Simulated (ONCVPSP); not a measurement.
# Pseudopotential generation for lanthanum: ONCV, PBE

Aim: build the potential from the settings below, then test how well it stands in for the atom: other configurations, scattering, ghost states and the plane-wave cutoff that it needs.

Method: ONCVPSP 4.0.1, PBE, scalar-relativistic.

### 1 Settings

Typed settings, in words:

* element: lanthanum (La, Z = 57)
* type: optimised norm-conserving Vanderbilt (ONCV)
* frozen core: [Kr]
* valence charge: 21
* reference configuration: 4d10 5s2 5p6 5d1 6s2
* partial waves: 5s+6s: rc 2.15 bohr, ncon 4, nbas 8, qcut 5.9 1/bohr, 2 projectors; 5p: rc 2.90 bohr, ncon 4, nbas 9, qcut 4.8 1/bohr, 2 projectors, debl 1.7 Ha; 4d+5d: rc 1.25 bohr, ncon 4, nbas 8, qcut 14.2 1/bohr, 2 projectors; f scattering state at 0.02 Ha: rc 2.70 bohr, ncon 4, nbas 8, qcut 4.6 1/bohr, 2 projectors, debl 0.4 Ha
* local potential: polynomial inside 0.95 bohr (lpopt 5, dvloc0 -1 Ha)
* core correction: polynomial model core, fcfact 0.3

An earlier all-electron run gives the scale for the radii.

All-electron outer shells of the reference configuration (PBE, scalar-relativistic, ld1.x):

```tsv
shell	level (eV)	outermost node (bohr)	outermost maximum (bohr)
4d	-103.85	0.32	0.68
5s	-38.92	0.77	1.41
5p	-22.40	0.83	1.58
4f	-4.35	–	0.75
6s	-3.68	1.86	3.84
5d	-3.09	0.95	2.21
6p	-1.35	2.21	4.93
```

### 2 Generation

Input file La.dat:

```
# ATOM AND REFERENCE CONFIGURATION
# atsym  z   nc   nv     iexc    psfile
  La 57.00    8    5        4      upf
#
#   n    l    f
    1    0    2.00
    2    0    2.00
    2    1    6.00
    3    0    2.00
    3    1    6.00
    3    2   10.00
    4    0    2.00
    4    1    6.00
    4    2   10.00
    5    0    2.00
    5    1    6.00
    5    2    1.00
    6    0    2.00
#
# PSEUDOPOTENTIAL AND OPTIMIZATION
# lmax
    3
#
#   l,   rc,      ep,       ncon, nbas, qcut
    0    2.15    0.00    4    8    5.90
    1    2.90    0.00    4    9    4.80
    2    1.25    0.00    4    8   14.20
    3    2.70    0.02    4    8    4.60
#
# LOCAL POTENTIAL
# lloc, lpopt,  rc(5),   dvloc0
    4    5    0.95   -1.00
#
# VANDERBILT-KLEINMAN-BYLANDER PROJECTORs
# l, nproj, debl
    0    2    2.50
    1    2    1.70
    2    2    2.20
    3    2    0.40
#
# MODEL CORE CHARGE
# icmod, fcfact, rcfact
    1    0.30    0.00
#
# LOG DERIVATIVE ANALYSIS
# epsh1, epsh2, depsh
   -5.00    5.00    0.04
#
# OUTPUT GRID
# rlmax, drl
    6.00    0.01
#
# TEST CONFIGURATIONS
# ncnf
    4
# nvcnf
#   n    l    f
    5
    4    2   10.00
    5    0    2.00
    5    1    6.00
    5    2    1.00
    6    0    1.00
#
    5
    4    2   10.00
    5    0    2.00
    5    1    6.00
    5    2    1.00
    6    0    0.00
#
    5
    4    2   10.00
    5    0    2.00
    5    1    6.00
    5    2    0.00
    6    0    0.00
#
    6
    4    2   10.00
    5    0    2.00
    5    1    6.00
    5    2    1.00
    6    0    0.00
    6    1    1.00
#
```

Command:

```
$ oncvpsp.x < La.dat > La.out
```

What the program wrote to La.out (without the consistency checks and plot data):

```text
ONCVPSP  (Optimized Norm-Conservinng Vanderbilt PSeudopotential)
scalar-relativistic version 4.0.1

#   n    l    f        energy (Ha)
    1    0    2.00    -1.4241312E+03
    2    0    2.00    -2.2670674E+02
    2    1    6.00    -2.0317999E+02
    3    0    2.00    -4.8489974E+01
    3    1    6.00    -4.0978394E+01
    3    2   10.00    -3.0189826E+01
    4    0    2.00    -9.7921650E+00
    4    1    6.00    -7.3497849E+00
    4    2   10.00    -3.8163526E+00
    5    0    2.00    -1.4304383E+00
    5    1    6.00    -8.2320022E-01
    5    2    1.00    -1.1356961E-01
    6    0    2.00    -1.3522399E-01

Reference configufation results
  iterations    25
  all-electron total energy (Ha)   -8.49328529D+03

Begin loop to  construct optimized pseudo wave functions
and semi-local pseudopoentials for all angular momenta

Calculating optimized projector #   1

 for l=   0

    Fraction of norm inside rc  0.877957
    Optimizing pswf for qcut=   5.90 a_B^-1,  ecut=  17.42 Ha
    Residual kinetic energy error=  1.01D-06 Ha

    Energy error per electron        Cutoff
         Ha          eV             Ha
         0.01000     0.27211        9.18
         0.00100     0.02721       11.93
         0.00010     0.00272       13.98
         0.00001     0.00027       15.94

Calculating optimized projector #   2

 for l=   0

    Fraction of norm inside rc  0.047383
    Optimizing pswf for qcut=   5.90 a_B^-1,  ecut=  17.42 Ha
    Residual kinetic energy error=  6.30D-07 Ha

    Energy error per electron        Cutoff
         Ha          eV             Ha
         0.01000     0.27211        7.04
         0.00100     0.02721       10.58
         0.00010     0.00272       13.15
         0.00001     0.00027       15.39

   Wellstate for l =  1  n =  7
     eigenvalue =   0.8768
     asymptotic potential =   1.3768
     half-point radius =  5.3752

Calculating optimized projector #   1

 for l=   1

    Fraction of norm inside rc  0.944578
    Optimizing pswf for qcut=   4.79 a_B^-1,  ecut=  11.49 Ha
    Residual kinetic energy error=  5.94D-08 Ha

    Energy error per electron        Cutoff
         Ha          eV             Ha
         0.01000     0.27211        3.80
         0.00100     0.02721        5.02
         0.00010     0.00272        6.08
         0.00001     0.00027        7.23

Calculating optimized projector #   2

 for l=   1

    Fraction of norm inside rc  0.227955
    Optimizing pswf for qcut=   4.79 a_B^-1,  ecut=  11.49 Ha
    Residual kinetic energy error=  3.73D-06 Ha

    Energy error per electron        Cutoff
         Ha          eV             Ha
         0.01000     0.27211        3.83
         0.00100     0.02721        5.21
         0.00010     0.00272        8.55
         0.00001     0.00027       10.97

Calculating optimized projector #   1

 for l=   2

    Fraction of norm inside rc  0.936137
    Optimizing pswf for qcut=  14.19 a_B^-1,  ecut= 100.67 Ha
    Residual kinetic energy error=  4.40D-08 Ha

    Energy error per electron        Cutoff
         Ha          eV             Ha
         0.01000     0.27211       55.85
         0.00100     0.02721       67.64
         0.00010     0.00272       77.57
         0.00001     0.00027       85.62

Calculating optimized projector #   2

 for l=   2

    Fraction of norm inside rc  0.037604
    Optimizing pswf for qcut=  14.19 a_B^-1,  ecut= 100.67 Ha
    Residual kinetic energy error=  1.05D-08 Ha

    Energy error per electron        Cutoff
         Ha          eV             Ha
         0.01000     0.27211       43.32
         0.00100     0.02721       57.85
         0.00010     0.00272       70.12
         0.00001     0.00027       80.02

WARNING wellstate: localized bound state found for n= 4 l= 3
WARNING this state with energy -0.15967358
WARNING will be used for the first projector

   Wellstate for l =  3  n =  5
     eigenvalue =   0.2403
     asymptotic potential =   0.7403
     half-point radius =  8.4950

Calculating optimized projector #   1

 for l=   3

    Fraction of norm inside rc  0.963166
    Optimizing pswf for qcut=   4.59 a_B^-1,  ecut=  10.55 Ha
    Residual kinetic energy error=  1.96D-02 Ha

    Energy error per electron        Cutoff
         Ha          eV             Ha
         0.01000     0.27211       14.09
         0.00100     0.02721       35.44
         0.00010     0.00272       45.67
         0.00001     0.00027       69.02

Calculating optimized projector #   2

 for l=   3

    Fraction of norm inside rc  0.045353
    Optimizing pswf for qcut=   4.59 a_B^-1,  ecut=  10.55 Ha
    Residual kinetic energy error=  5.77D-03 Ha

    Energy error per electron        Cutoff
         Ha          eV             Ha
         0.01000     0.27211        9.83
         0.00100     0.02721       16.60
         0.00010     0.00272       40.90
         0.00001     0.00027       47.02

Construct Vanderbilt / Kleinmman-Bylander projectors

B matrix Hermiticity error, ll=   0
   1   2    8.7129E-05

  Orthonormal projector coefficients  1.2339E+01  1.0970E+00

B matrix Hermiticity error, ll=   1
   1   2   -1.3150E-04

  Orthonormal projector coefficients  1.0169E+01  5.7263E-01

B matrix Hermiticity error, ll=   2
   1   2    5.8311E-04

  Orthonormal projector coefficients -2.7851E+00 -2.7970E-01

B matrix Hermiticity error, ll=   3
   1   2    2.6152E-05

  Orthonormal projector coefficients -5.0578E+00 -3.5019E+00

Model core correction analysis
  based on d2Exc/dn_idn_j

d2excae - all-electron derivatives

   -3.058104D-02   -7.080775D-03   -4.392372D-03   -1.187076D-03
   -6.945530D-04
   -7.080692D-03   -2.646353D-02   -2.296449D-02   -8.812574D-03
   -1.362498D-03
   -4.392590D-03   -2.301130D-02   -2.275773D-02   -1.142216D-02
   -1.252004D-03
   -1.188116D-03   -9.166456D-03   -1.204958D-02   -9.942756D-03
   -1.270677D-03
   -6.954562D-04   -1.747216D-03   -2.075269D-03   -2.340881D-03
   -6.864111D-04

d2excps - pseudofunction derivatives with no core correction

   -4.801710D-02   -9.184944D-03   -7.310780D-03   -1.997309D-03
   -9.370960D-04
   -9.184889D-03   -2.753703D-02   -2.317525D-02   -8.918254D-03
   -1.398802D-03
   -7.311111D-03   -2.322232D-02   -2.167469D-02   -1.105231D-02
   -1.359492D-03
   -1.998408D-03   -9.272203D-03   -1.167973D-02   -1.015145D-02
   -1.270647D-03
   -9.380106D-04   -1.783540D-03   -2.182803D-03   -2.341030D-03
   -7.020250D-04

rms 2nd derivative error    3.655772E-03

Polynomial model core charge

d2excps - pseudofunction derivatives with core correction

   -3.262621D-02   -7.870823D-03   -6.077185D-03   -1.392548D-03
   -7.729292D-04
   -7.870762D-03   -2.643694D-02   -2.244875D-02   -8.913233D-03
   -1.284904D-03
   -6.077442D-03   -2.249570D-02   -2.119164D-02   -1.104540D-02
   -1.281567D-03
   -1.393589D-03   -9.267129D-03   -1.167277D-02   -1.012080D-02
   -1.268591D-03
   -7.738337D-04   -1.669605D-03   -2.104839D-03   -2.338928D-03
   -6.899218D-04

rms 2nd derivative error    7.626279E-04

Pseudoatom total energy -186.797148

Diagnostic tests using Vanderbilt-Kleinman-Bylander pseudopotentials
  1 or more projectors used as specified by nproj input data

   l    rcore       rmatch      e in        delta e   norm test  slope test

   0   2.1572732   2.2227727  -1.4304383  -0.0000008   1.0000983   1.0001005
   0   2.1572732   2.2227727  -0.1352240   0.0000017   1.0000327   1.0000284

   1   2.9094050   2.9977408  -0.8232002   0.0000002   1.0000866   1.0000860
   1   2.9094050   2.9977408   0.8767998   0.0000077   1.0000809   1.0000809

   2   1.2516673   1.2896706  -3.8163526  -0.0002621   1.0004134   1.0003893
   2   1.2516673   1.2896706  -0.1135696   0.0000163   1.0000626   1.0001473

   3   2.7078737   2.7900906  -0.1596736  -0.0000016   1.0001400   1.0001408
   3   2.7078737   2.7900906   0.2403264   0.0000037   1.0001542   1.0001542

 Testing for bound ghosts
   n   l    E NL Schr. Eq   E Basis Diag.   E Cutoff

       0                      -15.025731     56.65  WARNING - GHOST(-)
   1   0       -1.430439       -1.430436     56.65
   2   0       -0.135222       -0.088961     56.65

       1                       -2.546927     46.93  WARNING - GHOST(-)
   2   1       -0.823200       -0.823197     46.93

   3   2       -3.816615       -3.816613    221.24
   4   2       -0.113553        0.052649    221.24

   4   3       -0.159675       -0.159602     53.18

 Testing for highly-localized positive-energy ghosts
       l    <radius>/rc     E Basis Diag.   E Cutoff

Test configuration 0

   n   l     f        eae           eps        diff
   1   0  2.0000-1424.13117956
   2   0  2.0000 -226.70673945
   2   1  6.0000 -203.17998646
   3   0  2.0000  -48.48997445
   3   1  6.0000  -40.97839441
   3   2 10.0000  -30.18982646
   4   0  2.0000   -9.79216496
   4   1  6.0000   -7.34978495
   4   2 10.0000   -3.81635258   -3.81661473   -2.62D-04
   5   0  2.0000   -1.43043826   -1.43043911   -8.44D-07
   5   1  6.0000   -0.82320022   -0.82320002    2.03D-07
   5   2  1.0000   -0.11356961   -0.11355333    1.63D-05
   6   0  2.0000   -0.13522399   -0.13522224    1.74D-06

    Total energies and differences
      AE_ref= -8.49328529D+03  AE_tst= -8.49328529D+03  dif=  0.00D+00
      PS_ref= -1.86797148D+02  PS_tst= -1.86797148D+02  dif=  2.27D-12
      PSP excitation error= -2.27D-12

Test configuration 1

   n   l     f        eae           eps        diff
   1   0  2.0000-1424.34753378
   2   0  2.0000 -226.92230502
   2   1  6.0000 -203.39558312
   3   0  2.0000  -48.70554481
   3   1  6.0000  -41.19396476
   3   2 10.0000  -30.40536611
   4   0  2.0000  -10.00745267
   4   1  6.0000   -7.56500342
   4   2 10.0000   -4.03138876   -4.03109060    2.98D-04
   5   0  2.0000   -1.64426872   -1.64428766   -1.89D-05
   5   1  6.0000   -1.03637706   -1.03637706    0.00D+00
   5   2  1.0000   -0.31269927   -0.31264710    5.22D-05
   6   0  1.0000   -0.30662357   -0.30661740    6.17D-06

    Total energies and differences
      AE_ref= -8.49328529D+03  AE_tst= -8.49306604D+03  dif=  2.19D-01
      PS_ref= -1.86797148D+02  PS_tst= -1.86577865D+02  dif=  2.19D-01
      PSP excitation error= -3.42D-05

Test configuration 2

   n   l     f        eae           eps        diff
   1   0  2.0000-1424.60227329
   2   0  2.0000 -227.17598930
   2   1  6.0000 -203.64930187
   3   0  2.0000  -48.95911438
   3   1  6.0000  -41.44753351
   3   2 10.0000  -30.65891751
   4   0  2.0000  -10.26030449
   4   1  6.0000   -7.81771601
   4   2 10.0000   -4.28376684   -4.28243029    1.34D-03
   5   0  2.0000   -1.89340706   -1.89335262    5.44D-05
   5   1  6.0000   -1.28320432   -1.28314430    6.00D-05
   5   2  1.0000   -0.54013122   -0.53998149    1.50D-04

    Total energies and differences
      AE_ref= -8.49328529D+03  AE_tst= -8.49266590D+03  dif=  6.19D-01
      PS_ref= -1.86797148D+02  PS_tst= -1.86177687D+02  dif=  6.19D-01
      PSP excitation error= -7.20D-05

Test configuration 3

   n   l     f        eae           eps        diff
   1   0  2.0000-1424.99408185
   2   0  2.0000 -227.57172634
   2   1  6.0000 -204.04483573
   3   0  2.0000  -49.35267904
   3   1  6.0000  -41.84109470
   3   2 10.0000  -31.05301443
   4   0  2.0000  -10.64986060
   4   1  6.0000   -8.20691037
   4   2 10.0000   -4.67240672   -4.67031989    2.09D-03
   5   0  2.0000   -2.26616219   -2.26468368    1.48D-03
   5   1  6.0000   -1.64429282   -1.64379843    4.94D-04

    Total energies and differences
      AE_ref= -8.49328529D+03  AE_tst= -8.49196951D+03  dif=  1.32D+00
      PS_ref= -1.86797148D+02  PS_tst= -1.85481594D+02  dif=  1.32D+00
      PSP excitation error=  2.21D-04

Test configuration 4

   n   l     f        eae           eps        diff
   1   0  2.0000-1424.38719753
   2   0  2.0000 -226.96186469
   2   1  6.0000 -203.43508766
   3   0  2.0000  -48.74530211
   3   1  6.0000  -41.23371356
   3   2 10.0000  -30.44510648
   4   0  2.0000  -10.04711166
   4   1  6.0000   -7.60460529
   4   2 10.0000   -4.07087047   -4.06924828    1.62D-03
   5   0  2.0000   -1.68307670   -1.68287103    2.06D-04
   5   1  6.0000   -1.07409250   -1.07385183    2.41D-04
   5   2  1.0000   -0.34259433   -0.34249024    1.04D-04
   6   1  1.0000   -0.21861107   -0.21861945   -8.37D-06

    Total energies and differences
      AE_ref= -8.49328529D+03  AE_tst= -8.49295730D+03  dif=  3.28D-01
      PS_ref= -1.86797148D+02  PS_tst= -1.86469171D+02  dif=  3.28D-01
      PSP excitation error=  7.66D-06
```

Wall time 7.7 s (1 thread of AMD EPYC 7R43, shared host).

The projector energies used in the f channel were -0.160, 0.240 Ha; the program set a typed value aside.

Partial waves on a coarse radial grid (AE all-electron, PS pseudo):

| r (bohr) | 5p AE | 5p PS | 4d AE | 4d PS |
| --- | --- | --- | --- | --- |
| 0.145 | 0.1761 | 0.0185 | -0.6926 | 0.0608 |
| 0.290 | 0.1239 | 0.0722 | -0.1759 | 0.3827 |
| 0.435 | -0.3378 | 0.1561 | 0.7396 | 0.8728 |
| 0.580 | -0.4393 | 0.2619 | 1.2043 | 1.2209 |
| 0.725 | -0.2271 | 0.3793 | 1.2526 | 1.2681 |
| 0.870 | 0.0946 | 0.4976 | 1.0929 | 1.1022 |
| 1.015 | 0.3958 | 0.6064 | 0.8716 | 0.8729 |
| 1.160 | 0.6246 | 0.6973 | 0.6602 | 0.6600 |
| 1.305 | 0.7725 | 0.7643 | 0.4845 | 0.4843 |
| 1.450 | 0.8489 | 0.8042 | 0.3481 | 0.3480 |
| 1.595 | 0.8693 | 0.8167 | 0.2463 | 0.2462 |
| 1.740 | 0.8493 | 0.8039 | 0.1722 | 0.1721 |
| 1.885 | 0.8027 | 0.7700 | 0.1193 | 0.1193 |
| 2.030 | 0.7404 | 0.7201 | 0.0821 | 0.0821 |
| 2.175 | 0.6706 | 0.6597 | 0.0562 | 0.0562 |
| 2.320 | 0.5989 | 0.5941 | 0.0384 | 0.0383 |
| 2.465 | 0.5290 | 0.5274 | 0.0261 | 0.0261 |
| 2.610 | 0.4633 | 0.4629 | 0.0177 | 0.0177 |
| 2.755 | 0.4030 | 0.4030 | 0.0120 | 0.0119 |
| 2.900 | 0.3487 | 0.3486 | 0.0081 | 0.0081 |
| 3.045 | 0.3003 | 0.3003 | 0.0055 | 0.0054 |
| 3.190 | 0.2578 | 0.2577 | 0.0037 | 0.0037 |
| 3.335 | 0.2206 | 0.2206 | 0.0025 | 0.0025 |
| 3.480 | 0.1884 | 0.1883 | 0.0017 | 0.0017 |
| 3.625 | 0.1605 | 0.1605 | 0.0011 | 0.0011 |
| 3.770 | 0.1365 | 0.1365 | 0.0008 | 0.0008 |

Densities times 4π (e/bohr³); a dash where the program caps the true core:

| r (bohr) | pseudo valence | true core | model core |
| --- | --- | --- | --- |
| 0.145 | 1.872 | – | 68.78 |
| 0.435 | 41.45 | 121.8 | 55.29 |
| 0.725 | 33 | 27.51 | 23.61 |
| 1.015 | 10.67 | 4.051 | 4.05 |
| 1.305 | 4.555 | 0.43 | 0.43 |
| 1.595 | 2.561 | 0.04124 | 0.04124 |
| 1.885 | 1.448 | 0.003809 | 0.003809 |
| 2.175 | 0.7798 | 0.0003485 | 0.0003485 |
| 2.465 | 0.4169 | 3.19e-05 | 3.19e-05 |
| 2.755 | 0.2349 | 2.946e-06 | 2.946e-06 |
| 3.045 | 0.1457 | 3e-07 | 3e-07 |
| 3.335 | 0.09954 | 0 | 0 |
| 3.625 | 0.0728 | 0 | 0 |

### 3 Transferability, from the output's test configurations

Energies count from the reference configuration 4d10 5s2 5p6 5d1 6s2; the error is all-electron less pseudo.

| valence configuration | charge | ΔE all-electron (eV) | error AE − PS (meV) |
| --- | --- | --- | --- |
| 4d10 5s2 5p6 5d1 6s1 | +1 | 5.966 | -0.9 |
| 4d10 5s2 5p6 5d1 6s0 | +2 | 16.854 | -2.0 |
| 4d10 5s2 5p6 5d0 6s0 | +3 | 35.804 | +6.0 |
| 4d10 5s2 5p6 5d1 6s0 6p1 | +1 | 8.925 | +0.2 |

### 4 Does it scatter like the atom?

Taken from the files of the generation run. The phase is arctan(r·R′/R) of the radial function R, unwrapped, with energies in Ha. A pole is an energy at which the radial function vanishes at the test radius. The pseudo phase is shifted by a multiple of π to meet the all-electron one at the reference energy. Levels narrower than the energy grid can be missing from the poles. The last column is the largest difference on the grid between −0.5 and +0.5 Ha.

| channel | radius (bohr) | reference (Ha) | poles AE | poles PS | window around the reference with phases within 0.05 rad (Ha) | largest difference near zero (rad) |
| --- | --- | --- | --- | --- | --- | --- |
| s | 2.18 | -0.14 | -0.92 | -0.92, 4.69 | the whole range | 0.000 |
| p | 2.94 | -0.82 | -0.68, 2.22 | -2.52, -0.68, 2.20 | -2.5 to 3.4 | 0.001 |
| d | 1.27 | -0.11 | -3.06 | -3.06 | the whole range | 0.000 |
| f | 2.74 | -0.16 | -0.11, 1.99 | -0.11, 1.55, 4.11 | below 0.6 | 0.004 |

Phases (rad) along the scan:

| E (Ha) | f AE | f PS | s AE | s PS |
| --- | --- | --- | --- | --- |
| -4.96 | 1.443 | 1.442 | 1.366 | 1.366 |
| -4.48 | 1.436 | 1.435 | 1.346 | 1.346 |
| -4.00 | 1.427 | 1.426 | 1.319 | 1.319 |
| -3.52 | 1.417 | 1.416 | 1.279 | 1.279 |
| -3.04 | 1.405 | 1.403 | 1.213 | 1.212 |
| -2.56 | 1.388 | 1.386 | 1.070 | 1.070 |
| -2.08 | 1.367 | 1.364 | 0.535 | 0.535 |
| -1.60 | 1.335 | 1.332 | -1.063 | -1.063 |
| -1.12 | 1.284 | 1.280 | -1.496 | -1.496 |
| -0.64 | 1.170 | 1.167 | -1.645 | -1.645 |
| -0.16 | -1.261 | -1.261 | -1.751 | -1.751 |
| 0.32 | -2.241 | -2.242 | -1.877 | -1.877 |
| 0.80 | -3.827 | -3.904 | -2.108 | -2.109 |
| 1.28 | -4.480 | -4.567 | -2.773 | -2.780 |
| 1.76 | -4.658 | -4.828 | -3.893 | -3.904 |
| 2.24 | -4.767 | -5.862 | -4.323 | -4.330 |
| 2.72 | -4.902 | -7.549 | -4.484 | -4.491 |
| 3.20 | -5.375 | -7.731 | -4.568 | -4.575 |
| 3.68 | -7.338 | -7.807 | -4.621 | -4.630 |
| 4.16 | -7.669 | -7.859 | -4.660 | -4.672 |
| 4.64 | -7.766 | -7.907 | -4.691 | -4.708 |

### 5 Convergence and ghost test

From the same output: the cutoffs (Ha) at which the residual kinetic energy of the hardest occupied pseudo-wave falls to 1 and 0.1 mHa per electron are 68 Ha and 78 Ha.

The program's own ghost test: GHOST(-) flagged for s at -408.9 eV, p at -69.3 eV; no localised positive-energy state flagged.

Cutoff (Ha) at which the first wave of each channel reaches a given error (Ha per electron):

| error | s | p | d | f |
| --- | --- | --- | --- | --- |
| 1.0e-02 | 9.2 | 3.8 | 55.8 | 14.1 |
| 3.2e-03 | 10.7 | 4.5 | 62.0 | 30.4 |
| 1.0e-03 | 11.9 | 5.0 | 67.6 | 35.4 |
| 3.2e-04 | 13.0 | 5.5 | 72.9 | 38.5 |
| 1.0e-04 | 14.0 | 6.1 | 77.6 | 45.7 |
| 3.2e-05 | 15.0 | 6.7 | 81.6 | 55.2 |
| 1.0e-05 | 15.9 | 7.2 | 85.6 | 69.0 |

### 6 Summary of results

| quantity | value |
| --- | --- |
| cutoffs for 1 and 0.1 mHa per electron, occupied waves | 68 Ha and 78 Ha |
| bound ghosts | s at -408.87 eV, p at -69.31 eV |
| GHOST(+) flags | none at low energy |
| largest test error (AE − PS) | +6.0 meV, for 4d10 5s2 5p6 5d0 6s0 |
| largest phase difference near zero energy, channels read | 0.004 rad |
| rms error of d²Exc/dn², without and with the model core | 3.66 and 0.76 mHa |
| projector energies reset by the program | f: -0.160, 0.240 Ha |

It has a bound ghost (s, p), a state that the atom doesn't have, and that rules the file out. By total energies transferability is good: the largest error is 6.0 meV on 35.8 eV, for 4d10 5s2 5p6 5d0 6s0. Atomic tests can pass in spite of a ghost, since they solve only for the levels asked. By its cutoff, 68 Ha for the looser tolerance, it is very hard. At the looser tolerance the 4d wave is the slowest; 5d needs 58 Ha. Near zero energy the phases of the channels with partial waves agree within 0.004 rad. The pseudo curves have a pole with no partner nearby in the atom's: p at -2.52 Ha. These are tests on the free atom; a crystal test is still owed.
